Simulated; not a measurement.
# MoS2 (bilayer, stacking A'B type, one sheet): Wannier functions and tight-binding models

Aim: build maximally localised Wannier functions for MoS2 (bilayer, stacking A'B type, one sheet) from several sets of trial orbitals, and check spreads and centres, and how well the models interpolate the bands. Plan: PBE, anion s p, 6×6×1; PBE, anion s p, 12×12×1; PBE, anion p, 6×6×1; PBE, metal d and anion p, 6×6×1; PBE, metal d and anion p, disentangled, 6×6×1; PBE, metal d, 6×6×1; r2SCAN, anion s p, 6×6×1; r2SCAN, metal d, 6×6×1; r2SCAN, anion p, 6×6×1; PBE with spin-orbit coupling, anion s p, 6×6×1 (level, trial orbitals, Wannier mesh).

Method: plane waves, PAW.

3 further runs of the same task are left out: 3 that didn't finish.

### 1 The structure to begin with

Symmetry: P-3m1, No. 164, trigonal system. The conventional cell has a = 3.174 Å, b = 3.174 Å, c = 43.380 Å, α = 90.00°, β = 90.00°, γ = 120.00°. Around Mo (site symmetry 3m) lie 6 S at 2.40 Å. S (site symmetry 3m) is surrounded by 3 Mo at 2.40 Å.

Structure file:

```cif
data_structure
_symmetry_space_group_name_H-M 'P-3m1'
_symmetry_Int_Tables_number 164
_cell_length_a 3.1740
_cell_length_b 3.1740
_cell_length_c 43.3800
_cell_angle_alpha 90.000
_cell_angle_beta 90.000
_cell_angle_gamma 120.000
_cell_volume 378.47
loop_
_atom_site_label
_atom_site_type_symbol
_atom_site_symmetry_multiplicity
_atom_site_Wyckoff_symbol
_atom_site_fract_x
_atom_site_fract_y
_atom_site_fract_z
_atom_site_occupancy
Mo1 Mo 2 c 0.00000 0.00000 0.92761 1
S1 S 2 d 0.33333 0.66667 0.96345 1
S2 S 2 d 0.33333 0.66667 0.89176 1
```

The cell was relaxed beforehand with r2SCAN+rVV10; those runs aren't shown. No spin polarisation is used; should the compound be magnetic, its bands and low-energy spectrum would differ. The cell holds one sheet and vacuum, and is periodic in the plane alone; ε, where given, is a mean over the whole height of the cell, so ε₂ and ε₁ − 1 scale inversely with that height and aren't the sheet's own values.

### 2 PBE, anion s p, 6×6×1

Contents of input.yaml:

```yaml
crystal:
  lattice:
    - [3.1739694032, 0.0, 0.0]
    - [-1.5869847016, 2.748738134, 0.0]
    - [0.0, 0.0, 43.3800358432]
  atoms:
    - { symbol: Mo, position: [0.3333333333, 0.6666666667, 0.250343198] }
    - { symbol: S, position: [0.6666666667, 0.3333333333, 0.2861757067] }
    - { symbol: S, position: [0.6666666667, 0.3333333333, 0.2144853486] }
    - { symbol: Mo, position: [0.3333333333, 0.6666666667, 0.3951150054] }
    - { symbol: S, position: [0.0, 0.0, 0.4309728548] }
    - { symbol: S, position: [0.0, 0.0, 0.3592824967] }
  periodic: [true, true, false]
kpoints:
  mp_grid: { grid: [9, 9, 1] }
  band_path:
    path:
      - [0, 0, 0]
      - [0.5, 0, 0]
      - [0.3333333333333, 0.3333333333333, 0]
      - [0, 0, 0]
    npoints: 10
hamiltonian:
  xc: pbe
scf:
  occupations: { method: fixed }
  n_extra_bands: 6
output:
  forces: false
  stress: false
  eigenvalues: true
  wannier:
    kmesh: [6, 6, 1]
    projections: [{ species: S, l: s, shell: 3 }, { species: S, l: p, shell: 3 }]
    minimise: true
    write_hr: true
    conv_tol: 1.0e-08
    max_iter: 3000
  write_density: true
  write_potential: true
  elf: true
  volumetric_format: npy
```

Command:

```
$ dft run input.yaml --threads 4 --pin off --max-ram 5529MiB --backend cpu --events-out ev --progress --plain --runs-dir out
```

Further steps of the session: PBE, anion s p, 12×12×1; PBE, anion p, 6×6×1; PBE, metal d and anion p, 6×6×1; PBE, metal d and anion p, disentangled, 6×6×1; PBE, metal d, 6×6×1; r2SCAN, anion s p, 6×6×1; r2SCAN, metal d, 6×6×1; r2SCAN, anion p, 6×6×1; PBE with spin-orbit coupling, anion s p, 6×6×1.

Q: Predict the results of all the runs planned. Wanted: total spread, PBE, anion s p, 6×6×1; total spread, PBE, anion s p, 12×12×1; total spread, PBE, anion p, 6×6×1; total spread, PBE, metal d and anion p, 6×6×1; total spread, PBE, metal d and anion p, disentangled, 6×6×1; total spread, PBE, metal d, 6×6×1; total spread, r2SCAN, anion s p, 6×6×1; total spread, r2SCAN, metal d, 6×6×1; total spread, r2SCAN, anion p, 6×6×1.

**Answer**, as computed:

```
                                                    quantity                                 value
                         total spread, PBE, anion s p, 6×6×1            26.72 Å² over 16 functions
                       total spread, PBE, anion s p, 12×12×1            29.33 Å² over 16 functions
                           total spread, PBE, anion p, 6×6×1            27.00 Å² over 12 functions
               total spread, PBE, metal d and anion p, 6×6×1            36.57 Å² over 22 functions
 total spread, PBE, metal d and anion p, disentangled, 6×6×1            34.42 Å² over 22 functions
                           total spread, PBE, metal d, 6×6×1            29.91 Å² over 10 functions
                      total spread, r2SCAN, anion s p, 6×6×1            26.18 Å² over 16 functions
                        total spread, r2SCAN, metal d, 6×6×1            29.42 Å² over 10 functions
                        total spread, r2SCAN, anion p, 6×6×1            26.47 Å² over 12 functions
total spread, PBE with spin-orbit coupling, anion s p, 6×6×1            53.40 Å² over 32 functions
                                    centres of the first set  0.36 to 0.62 Å from the nearest atom
```

With PBE, anion s p, 6×6×1 the 16 functions move off the atoms, with a mean spread of 1.67 Å²; 84 % of the total is gauge invariant. The total spread goes from 26.72 Å² on 6×6×1 to 29.33 Å² on 12×12×1: finite differences in k understate it on coarse meshes, while the largest miss of a band stays at 0.50 eV. On one set and mesh the functional gives 26.72 (PBE), 26.18 (r2SCAN) Å². The disentangled models miss some band by up to 0.2 eV, which may lie outside their frozen windows.

Run times: 10 timed runs behind this (inputs of 6 atoms) needed 15 s to 2.2 min of wall time each (median 29 s), on 4 threads of Arm Neoverse V1. The hosts were shared with other jobs. The program was a development build.
